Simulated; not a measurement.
# HfMoC2: what a guessed cell relaxes into, part 3 of 3

Aim: relax a trial structure of HfMoC2 and see where it ends.

DFT PBE, scalar-relativistic, plane waves, PAW. The steps go on from the part before.

### Step 6. Full relaxation

The end of the coarse run is made exact in the group found at a tolerance of 0.06 Å and reduced to its primitive cell.

input.yaml reads:

```yaml
crystal:
  lattice:
    - [3.0081257721, 0.0, 0.0]
    - [0.0, 3.0795462961, 0.0]
    - [0.0, 0.0, 7.0968543057]
  atoms:
    - { symbol: Hf, position: [0.5, 0.5, 0.0] }
    - { symbol: Mo, position: [0.0, 0.5, 0.5] }
    - { symbol: C, position: [0.5, 0.5, 0.3056728447] }
    - { symbol: C, position: [0.5, 0.5, 0.6943271553] }
basis:
  ecutwfc: 420
kpoints:
  mp_grid: { grid: [16, 16, 8] }
hamiltonian:
  xc: pbe
scf:
  occupations: { method: gaussian, width: 0.1 }
output:
  forces: true
  stress: true
  eigenvalues: true
relax:
  adjacent_minimum: "off"
  f_tol: 0.01
  max_steps: 80
  cell: { stress_tol: 0.05 }
```

Command:

```console
$ dft run input.yaml --threads 1 --pin off --max-ram 2560MiB --backend cpu --events-out ev --progress --plain --runs-dir out
```

Standard output:

```text
Warning: RAYON_NUM_THREADS=1 ignored (pool sized by the plan → 1); use --threads N
Engine: dft, x86_64-unknown-linux-gnu
Pseudopotentials: kind: paw
Pseudopotential: Hf, paw, valence charge 26, recommended cutoff 420 eV (normal), Hf.paw
Pseudopotential: Mo, paw, valence charge 14, recommended cutoff 420 eV (normal), Mo.paw
Pseudopotential: C, paw, valence charge 4, recommended cutoff 420 eV (normal), C.paw
Functional definition: PBE
  parameter kappa = 0.804
  parameter beta = 0.06672455060314922
  exchange = pbe_x(kappa = kappa, mu = beta*pi^2/3)
  correlation = pbe_c(beta = beta)
Crystal: 4 atoms, lattice volume = 65.743 Å³
Basis set: ecut = 420 eV, 1271 PW (Γ), exchange–correlation on 48×48×96 points (8 copies of the dense FFT grid, shifted against one another)
Bands: 29, of which v1, the nominal top of the filled ones, is band 24 counted from 1 (23 counted from 0)
Symmetry: 8 space group operations
Space group: Pmmm (ITA 47), of the structure as read, at distance tolerance 4.0e-5 Å
k-points: 405 of 2048
Non-local potential: Hf, projectors of the file, l = 0: 3, l = 1: 2, l = 2: 2, l = 3: 3
Non-local potential: Mo, projectors of the file, l = 0: 3, l = 1: 2, l = 2: 2, l = 3: 1
Non-local potential: C, projectors of the file, l = 0: 2, l = 1: 2, l = 2: 1
PAW form: soft (Blöchl's): semilocal exchange-correlation on the pseudo side does not see the compensation charge
PAW one-centre angular grid: Hf, 590 points (default); XC on 64 Gauss nodes
PAW one-centre angular grid: Mo, 590 points (default); XC on 64 Gauss nodes
PAW one-centre angular grid: C, 110 points (default); XC on 64 Gauss nodes
Initial density: superposition of atomic densities (neutral atoms: chi_scale 0, normalization atom), corrected by the library's trained network
Initial wavefunctions: pseudopotential atomic-orbital guess
Functional: x = pbe(κ = 0.804, μ = 0.2195149727645171), c = pbe(β = 0.06672455060314922)
SCF iter   1: F=—  HF=-21173.435755 eV  |F-HF|=—  |Δ(HF+E_count)|=         —  Δρ=1.44e-2  dr2=7.05e-1  ethr=1.77e-3  ⟨swp⟩=5.3  Hψ=43532  notcnv=0
preconditioner: auto → Kerker (q_TF=auto, 2.589 Å⁻¹)  [metal: Δε(μ)=0.002 eV  Ē_g=9.113 eV  σ=0.100 eV  W_gap=0.01  n_scr=16 (ndim 8)  ℏωp=25.9 eV  f_vac=0.001  D(μ)=2.64/eV (n_scr^D=18)]
SCF iter   2: F=—  HF=-21173.400494 eV  |F-HF|=—  |Δ(HF+E_count)|=   3.53e-2  Δρ=7.28e-3  dr2=2.03e-1  ethr=1.47e-3  ⟨swp⟩=1.0  Hψ=14991  notcnv=0  defer=1
SCF iter   3: F=—  HF=-21173.387151 eV  |F-HF|=—  |Δ(HF+E_count)|=   1.33e-2  Δρ=1.40e-3  dr2=1.84e-3  ethr=4.23e-4  ⟨swp⟩=1.2  Hψ=11686  notcnv=0  defer=7
SCF iter   4: F=—  HF=-21173.386736 eV  |F-HF|=—  |Δ(HF+E_count)|=   4.16e-4  Δρ=8.49e-4  dr2=4.64e-4  ethr=3.83e-6  ⟨swp⟩=2.0  Hψ=21347  notcnv=0  defer=7
SCF iter   5: F=—  HF=-21173.386475 eV  |F-HF|=—  |Δ(HF+E_count)|=   2.61e-4  Δρ=3.35e-4  dr2=2.08e-4  ethr=9.67e-7  ⟨swp⟩=2.0  Hψ=19181  notcnv=0  defer=7
SCF iter   6: F=—  HF=-21173.386460 eV  |F-HF|=—  |Δ(HF+E_count)|=   1.52e-5  Δρ=1.80e-4  dr2=4.88e-5  ethr=4.33e-7  ⟨swp⟩=2.5  Hψ=17191  notcnv=0  defer=7
SCF iter   7: F=—  HF=-21173.386458 eV  |F-HF|=—  |Δ(HF+E_count)|=   1.83e-6  Δρ=5.57e-5  dr2=3.46e-6  ethr=1.02e-7  ⟨swp⟩=1.2  Hψ=11817  notcnv=0  defer=52
SCF iter   8: F=-21173.386458 eV  HF=-21173.386458 eV  |F-HF|=1.19e-8  |Δ(HF+E_count)|=   2.30e-7  Δρ=9.31e-6  dr2=7.64e-8  ethr=2.08e-10  ⟨swp⟩=4.7  Hψ=53644  notcnv=0
the search or the solves at the SCF's close seem to have found levels that the self-consistency loop had missed (the run counts 4). By its estimate they hold under 1e-12 electrons; where the run keeps them, the occupations were computed again with them
SCF 1 converged in 8 iterations: F = -21173.386458 eV  dr2 = 7.64e-8
relax step   1: F+E_penalty+E_count = -21173.38645755 eV  Δ(F+E_penalty+E_count) = +0.000e0 eV  max|allowed force component| = 7.306e-2 eV/Å  Δτ_max = 0.0000 Å  P = +0.124 GPa  Ω = 65.743 Å³  (8 SCF iters, dr2 threshold 1.00e-7 eV, accepted)
Crystal: 4 atoms, lattice volume = 65.920 Å³
Basis set: ecut = 420 eV, 1277 PW (Γ), exchange–correlation on 48×48×96 points (8 copies of the dense FFT grid, shifted against one another)
Initial density: handed on by an earlier stage of this run
Initial wavefunctions: those handed on with the density
iter 1 solved again at ethr=4.21e-6 eV; its pass at ethr=3.10e-3 eV (dr2=2.02e-3 eV) is discarded
SCF iter   1: F=—  HF=-21173.387672 eV  |F-HF|=—  |Δ(HF+E_count)|=         —  Δρ=1.93e-3  dr2=2.17e-3  ethr=4.21e-6  ⟨swp⟩=1.9  Hψ=65134  notcnv=0
preconditioner: auto → Kerker (q_TF=auto, 2.588 Å⁻¹)  [metal: Δε(μ)=0.004 eV  Ē_g=9.016 eV  σ=0.100 eV  W_gap=0.02  n_scr=16 (ndim 8)  ℏωp=25.9 eV  f_vac=0.000  D(μ)=3.01/eV (n_scr^D=26)]
SCF iter   2: F=—  HF=-21173.387354 eV  |F-HF|=—  |Δ(HF+E_count)|=   3.18e-4  Δρ=1.09e-3  dr2=7.14e-4  ethr=4.21e-6  ⟨swp⟩=1.0  Hψ=11748  notcnv=0
SCF iter   3: F=—  HF=-21173.387203 eV  |F-HF|=—  |Δ(HF+E_count)|=   1.51e-4  Δρ=1.29e-4  dr2=1.45e-5  ethr=1.49e-6  ⟨swp⟩=2.3  Hψ=17174  notcnv=0
SCF iter   4: F=—  HF=-21173.387201 eV  |F-HF|=—  |Δ(HF+E_count)|=   1.74e-6  Δρ=7.55e-5  dr2=4.70e-6  ethr=3.03e-8  ⟨swp⟩=2.0  Hψ=21320  notcnv=0
SCF iter   5: F=—  HF=-21173.387198 eV  |F-HF|=—  |Δ(HF+E_count)|=   3.10e-6  Δρ=3.81e-5  dr2=9.71e-7  ethr=9.80e-9  ⟨swp⟩=2.0  Hψ=20316  notcnv=0
SCF iter   6: F=-21173.387198 eV  HF=-21173.387198 eV  |F-HF|=1.02e-8  |Δ(HF+E_count)|=   2.11e-7  Δρ=9.65e-6  dr2=8.40e-8  ethr=8.33e-10  ⟨swp⟩=4.5  Hψ=43330  notcnv=0
the search or the solves at the SCF's close seem to have found levels that the self-consistency loop had missed (the run counts 2). By its estimate they hold under 1e-12 electrons; where the run keeps them, the occupations were computed again with them
SCF 2 converged in 6 iterations: F = -21173.387198 eV  dr2 = 8.40e-8
relax step   2: F+E_penalty+E_count = -21173.38719839 eV  Δ(F+E_penalty+E_count) = -7.408e-4 eV  max|allowed force component| = 3.458e-2 eV/Å  Δτ_max = 0.0090 Å  P = +0.151 GPa  Ω = 65.920 Å³  energy of the carried Pulay correction = -2.046e-4 eV  (6 SCF iters, dr2 threshold 4.00e-7 eV, accepted)
Crystal: 4 atoms, lattice volume = 65.811 Å³
Basis set: ecut = 420 eV, 1267 PW (Γ), exchange–correlation on 48×48×96 points (8 copies of the dense FFT grid, shifted against one another)
iter 1 solved again at ethr=1.62e-6 eV; its pass at ethr=3.10e-3 eV (dr2=7.77e-4 eV) is discarded
SCF iter   1: F=—  HF=-21173.388616 eV  |F-HF|=—  |Δ(HF+E_count)|=         —  Δρ=8.42e-4  dr2=8.31e-4  ethr=1.62e-6  ⟨swp⟩=2.1  Hψ=59777  notcnv=0
preconditioner: auto → Kerker (q_TF=auto, 2.589 Å⁻¹)  [metal: Δε(μ)=0.004 eV  Ē_g=9.018 eV  σ=0.100 eV  W_gap=0.03  n_scr=16 (ndim 8)  ℏωp=25.9 eV  f_vac=0.000  D(μ)=3.08/eV (n_scr^D=26)]
SCF iter   2: F=—  HF=-21173.388531 eV  |F-HF|=—  |Δ(HF+E_count)|=   8.49e-5  Δρ=4.70e-4  dr2=2.55e-4  ethr=1.62e-6  ⟨swp⟩=1.0  Hψ=11748  notcnv=0
SCF iter   3: F=—  HF=-21173.388489 eV  |F-HF|=—  |Δ(HF+E_count)|=   4.23e-5  Δρ=6.06e-5  dr2=4.81e-6  ethr=5.31e-7  ⟨swp⟩=1.3  Hψ=11911  notcnv=0
SCF iter   4: F=—  HF=-21173.388488 eV  |F-HF|=—  |Δ(HF+E_count)|=   8.83e-7  Δρ=3.97e-5  dr2=1.07e-6  ethr=1.00e-8  ⟨swp⟩=2.0  Hψ=21281  notcnv=0
iter 5 did not close the SCF: its close was put off for the readings that it lacked (scf_convergence_deferred on its scf_iter line)
SCF iter   5: F=-21173.388487 eV  HF=-21173.388487 eV  |F-HF|=1.99e-8  |Δ(HF+E_count)|=   1.03e-6  Δρ=1.91e-5  dr2=2.00e-7  ethr=2.23e-9  ⟨swp⟩=2.0  Hψ=21144  notcnv=0
SCF iter   6: F=-21173.388487 eV  HF=-21173.388487 eV  |F-HF|=1.07e-8  |Δ(HF+E_count)|=   4.82e-8  Δρ=4.69e-6  dr2=1.71e-8  ethr=4.16e-10  ⟨swp⟩=2.3  Hψ=44967  notcnv=0
SCF 3 converged in 6 iterations: F = -21173.388487 eV  dr2 = 1.71e-8
relax step   3: F+E_penalty+E_count = -21173.38848721 eV  Δ(F+E_penalty+E_count) = -1.289e-3 eV  max|allowed force component| = 3.140e-3 eV/Å  Δτ_max = 0.0034 Å  P = +0.050 GPa  Ω = 65.811 Å³  energy of the carried Pulay correction = -7.862e-5 eV  (6 SCF iters, dr2 threshold 4.00e-7 eV, accepted)
[... 12 lines left out ...]
relax step   4: F+E_penalty+E_count = -21173.38848363 eV  Δ(F+E_penalty+E_count) = +3.585e-6 eV  max|allowed force component| = 1.823e-3 eV/Å  Δτ_max = 0.0000 Å  P = +0.012 GPa  Ω = 65.819 Å³  energy of the carried Pulay correction = -8.770e-5 eV  (6 SCF iters, dr2 threshold 2.60e-8 eV, accepted)
[... 17 lines left out ...]
relax step   5: F+E_penalty+E_count = -21173.38861841 eV  Δ(F+E_penalty+E_count) = -1.348e-4 eV  max|allowed force component| = 1.972e-3 eV/Å  Δτ_max = 0.0000 Å  P = +0.015 GPa  Ω = 65.819 Å³  stress off target by 6.94e-2 GPa  SCF on the basis re-selected at this cell (its energy is not comparable with the rows above)  (9 SCF iters)
[... 12 lines left out ...]
relax step   6: F+E_penalty+E_count = -21173.38862768 eV  Δ(F+E_penalty+E_count) = -9.267e-6 eV  max|allowed force component| = 2.866e-4 eV/Å  Δτ_max = 0.0002 Å  P = -0.003 GPa  Ω = 65.810 Å³  energy of the carried Pulay correction = +4.125e-6 eV  (6 SCF iters, dr2 threshold 1.20e-8 eV, accepted)
iter 1 solved again at ethr=1.20e-7 eV; its pass at ethr=3.10e-3 eV (dr2=5.74e-5 eV) is discarded
SCF iter   1: F=—  HF=-21173.388624 eV  |F-HF|=—  |Δ(HF+E_count)|=         —  Δρ=2.48e-6  dr2=1.91e-9  ethr=1.20e-7  ⟨swp⟩=3.0  Hψ=71808  notcnv=0
eigensolver tolerance schedule: the retry pair's looser diagonalisation over-reported the residual by 30150.51 of it (diagonalisation noise at an unbounded share of the residual, at the tolerance the schedule requests for it); recorded, not acted on — ethr = c·dr2/N_el stays at c = 1.0e-1
preconditioner: auto → Kerker (q_TF=auto, 2.589 Å⁻¹)  [metal: Δε(μ)=0.001 eV  Ē_g=9.015 eV  σ=0.100 eV  W_gap=0.00  n_scr=16 (ndim 8)  ℏωp=25.9 eV  f_vac=0.000  D(μ)=3.07/eV (n_scr^D=26)]
SCF iter   2: F=—  HF=-21173.388623 eV  |F-HF|=—  |Δ(HF+E_count)|=   1.14e-6  Δρ=1.28e-6  dr2=9.01e-10  ethr=3.97e-12  ⟨swp⟩=3.5  Hψ=31616  notcnv=0
SCF iter   3: F=—  HF=-21173.388623 eV  |F-HF|=—  |Δ(HF+E_count)|=  2.91e-11  Δρ=9.05e-7  dr2=4.30e-10  ethr=1.88e-12  ⟨swp⟩=2.0  Hψ=14577  notcnv=0
SCF iter   4: F=—  HF=-21173.388623 eV  |F-HF|=—  |Δ(HF+E_count)|=  1.71e-10  Δρ=2.75e-7  dr2=6.43e-11  ethr=1.00e-12  ⟨swp⟩=2.6  Hψ=18186  notcnv=0
SCF iter   5: F=—  HF=-21173.388623 eV  |F-HF|=—  |Δ(HF+E_count)|=  1.46e-11  Δρ=2.98e-7  dr2=4.20e-11  ethr=1.00e-12  ⟨swp⟩=2.3  Hψ=21240  notcnv=0
SCF iter   6: F=-21173.388623 eV  HF=-21173.388623 eV  |F-HF|=1.09e-11  |Δ(HF+E_count)|=  1.46e-11  Δρ=1.25e-7  dr2=7.26e-12  ethr=1.00e-12  ⟨swp⟩=3.3  Hψ=33165  notcnv=0
SCF 7 converged in 6 iterations: F = -21173.388623 eV  dr2 = 7.26e-12
relax step   7: F+E_penalty+E_count = -21173.38862327 eV  Δ(F+E_penalty+E_count) = +4.410e-6 eV  max|allowed force component| = 2.699e-4 eV/Å  Δτ_max = 0.0000 Å  P = -0.003 GPa  Ω = 65.810 Å³  stress off target by 6.31e-3 GPa  SCF on the basis re-selected at this cell (its energy is not comparable with the rows above)  (6 SCF iters)
basis re-selected at this cell: Δ(F+E_penalty+E_count) = +4.410e-6 eV, ΔP = +0.000 GPa vs the last step (what re-selecting the basis moved, of the pressure what is left beyond the Pulay correction that the steps carried, after the strain that the cell walked since its last selection, with what the two solves' SCF thresholds leave and, on support functions, any second-order correction that the steps lacked; it is no measure of the basis error at this ecutwfc). This SCF's stress stands 6.31e-3 GPa from its target on what of the cell is left free (relax.cell.stress_tol is 5.00e-2 GPa) and its largest allowed force component is 2.70e-4 eV/Å (relax.f_tol is 1.00e-2 eV/Å): within both
SCF converged after 6 iterations
Free energy (F): -21173.388623 eV
Harris-Foulkes:  -21173.388623 eV  (|F-HF|=1.09e-11)
Internal energy: -21173.373293 eV  (E = F + TS)
E sigma→0 (E₀):  -21173.380958 eV
Entropy (-TS):   -0.015331 eV (-3.833 meV/atom)
Fermi energy:    12.581948 eV
--- Per-component energies (eV) ---
  E_band       = -269.840964
  E_kinetic    = 1030.842978
  E_local      = -7930.083143  (includes V_loc(G=0)·N_el)
  E_nonlocal   = -1045.651286
  E_hartree    = 3508.455366
  E_xc         = -575.231398
  E_vxc        = -608.116241  (∫ρ·V_xc dr)
  E_paw        = -10325.890583  (= ΣΔE_a)
  E_vpaw       = 1266.256088  (= ΣTr[D̂ρ^β])
  E_aug_tail   = 0.000053  (compensation charges beyond the density's cutoff)
  E_ewald      = -5835.815279
  E_smearing   = -0.015331  (= −TS)
  E_closure    = 0.000000  (closes the sum)
  Σ components = -21173.388623   (vs F -21173.388623, Δ=0.00e0)
--- Forces (eV/Å), atoms counted from 1 ---
  atom   1  Hf     0.00000000    -0.00000000     0.00000000
  atom   2  Mo    -0.00000000     0.00000000     0.00000000
  atom   3  C     -0.00000000     0.00000000     0.00026993
  atom   4  C      0.00000000    -0.00000000    -0.00026993
  max |Σ_I F_I| component: 9.78e-29 eV/Å
--- Stress (GPa, compression-positive) ---
       -0.005667       0.000000       0.000000
        0.000000      -0.006309       0.000000
        0.000000       0.000000       0.002025
  P = ⅓ Tr σ = -0.0033 GPa (-0.033 kbar)
--- Band table (eV; the first three rows and the last of 405) ---
  k-point 0: bands = ["-49.1673", "-48.5057", "-22.6149", "-22.5213", "-22.3711", "-17.8383", "-17.6430", "-17.5491", "0.8373", "0.8454", "0.8581", "0.8944", "0.9115", "0.9496", "0.9716", "1.0886", "3.7009", "6.5445", "9.0793", "9.2945", "9.9300", "11.3925", "11.8198", "12.7725", "12.9113", "13.7258", "13.8551", "14.2761", "15.6694"]
  k-point 1: bands = ["-49.1673", "-48.5057", "-22.6148", "-22.5213", "-22.3711", "-17.8385", "-17.6430", "-17.5491", "0.8372", "0.8454", "0.8577", "0.8944", "0.8990", "0.9496", "0.9715", "1.1477", "3.5553", "6.7245", "9.0903", "9.2650", "9.9284", "11.4151", "11.8186", "12.2654", "13.3955", "13.6089", "13.7414", "14.2761", "15.8498"]
  k-point 2: bands = ["-49.1673", "-48.5057", "-22.6147", "-22.5213", "-22.3711", "-17.8389", "-17.6430", "-17.5491", "0.8372", "0.8454", "0.8566", "0.8832", "0.8944", "0.9496", "0.9714", "1.2931", "3.2236", "7.1556", "9.1176", "9.1616", "9.9288", "11.4747", "11.7116", "11.8530", "13.3656", "13.5062", "13.8515", "14.2762", "16.2855"]
  k-point 404: bands = ["-49.0971", "-48.4374", "-22.9995", "-22.6072", "-22.5078", "-18.1901", "-18.0878", "-17.7026", "0.8316", "0.8382", "0.8707", "0.9062", "0.9311", "0.9366", "0.9464", "2.7597", "4.9767", "7.8821", "8.3885", "9.2595", "10.7446", "11.5529", "11.5675", "11.9449", "12.5143", "12.7789", "14.2307", "15.1084", "17.0725"]
--- Relaxed structure (5 steps of the walk, 5 accepted, 2 SCFs on fresh bases) ---
  F+E_penalty+E_count = -21173.38862327 eV   max|allowed force component| = 2.699e-4 eV/Å   (the final SCF, on the basis selected at the relaxed cell)
  cell:  # Å, volume = 65.8101 Å³
    - [2.992285999349403, -4.8805172716392254e-33, 2.296714010183165e-33]
    - [-4.996393111726917e-33, 3.0872707757292823, 1.0790413937015216e-18]
    - [5.4184718150102865e-33, 2.4866648605403865e-18, 7.12384891415419]
  atoms:
    - { symbol: Hf, position: [0.5000000000000001, 0.49999999999999994, -1.5277221791275928e-20] }
    - { symbol: Mo, position: [-4.8018186994955546e-35, 0.49999999999999994, 0.5] }
    - { symbol: C, position: [0.5000000000000001, 0.49999999999999994, 0.30485076384584836] }
    - { symbol: C, position: [0.5000000000000001, 0.49999999999999994, 0.6951492361541516] }
```

It took 4.4 min on 1 thread of AMD EPYC 7R43 (Zen 3), shared host; peak memory 0.86 GiB.

The steps of the relaxation:

| step | energy from step 1 (eV/cell) | largest force component (eV/Å) | pressure (GPa) | volume (Å³) |
| --- | --- | --- | --- | --- |
| 1 | 0.0000 | 0.0731 | 0.12 | 65.74 |
| 2 | -0.0007 | 0.0346 | 0.15 | 65.92 |
| 3 | -0.0020 | 0.0031 | 0.05 | 65.81 |
| 4 | -0.0020 | 0.0018 | 0.01 | 65.82 |
| 5 | -0.0022 | 0.0020 | 0.01 | 65.82 |
| 6 | -0.0022 | 0.0003 | 0.00 | 65.81 |
| 7 | -0.0022 | 0.0003 | 0.00 | 65.81 |

Step 1 is the start. Steps 5, 7 each repeat the geometry before them on a plane-wave basis chosen anew, so the energy can jump there without any move.

|  | before | after | change |
| --- | --- | --- | --- |
| a (Å) | 3.008 | 2.992 | -0.5 % |
| b (Å) | 3.080 | 3.087 | +0.3 % |
| c (Å) | 7.097 | 7.124 | +0.4 % |
| volume (Å³/atom) | 16.44 | 16.45 | +0.1 % |
| shortest distance (Å) | 2.041 | 2.042 | +0.1 % |
| space group (0.01 Å) | Pmmm | Pmmm | same |

Forces and stress were held to the start's 8 operations: a distortion of lower symmetry was not tested.

### Step 7. What came out

What follows sums up all 3 parts. Changes of volume or cell count from the first structure of part 1.

```
                              quantity                                                                      value
symmetry at the end (tolerance 0.05 Å)                                                  space group Pmmm (No. 47)
                     conventional cell  a = 2.992 Å, b = 3.087 Å, c = 7.124 Å, α = 90.00°, β = 90.00°, γ = 90.00°
                                volume                                                              16.45 Å³/atom
              energy over the elements                                                              +1.47 eV/atom
                       gap on the mesh                                                               none (metal)
```

**Reading.** The space group Pmmm (No. 47) is kept, and the volume per atom shrinks by 4.0 % from the first guess. With a positive formation energy it can't be a ground state. No finished test with a distortion of lower symmetry is shown, so the end may be a saddle point. The runs treat Hf without spin-orbit coupling. Where forces pass 15 eV/Å atoms stand far too close, the PAW spheres overlap strongly and those numbers are rough. Other magnetic orders were not searched.
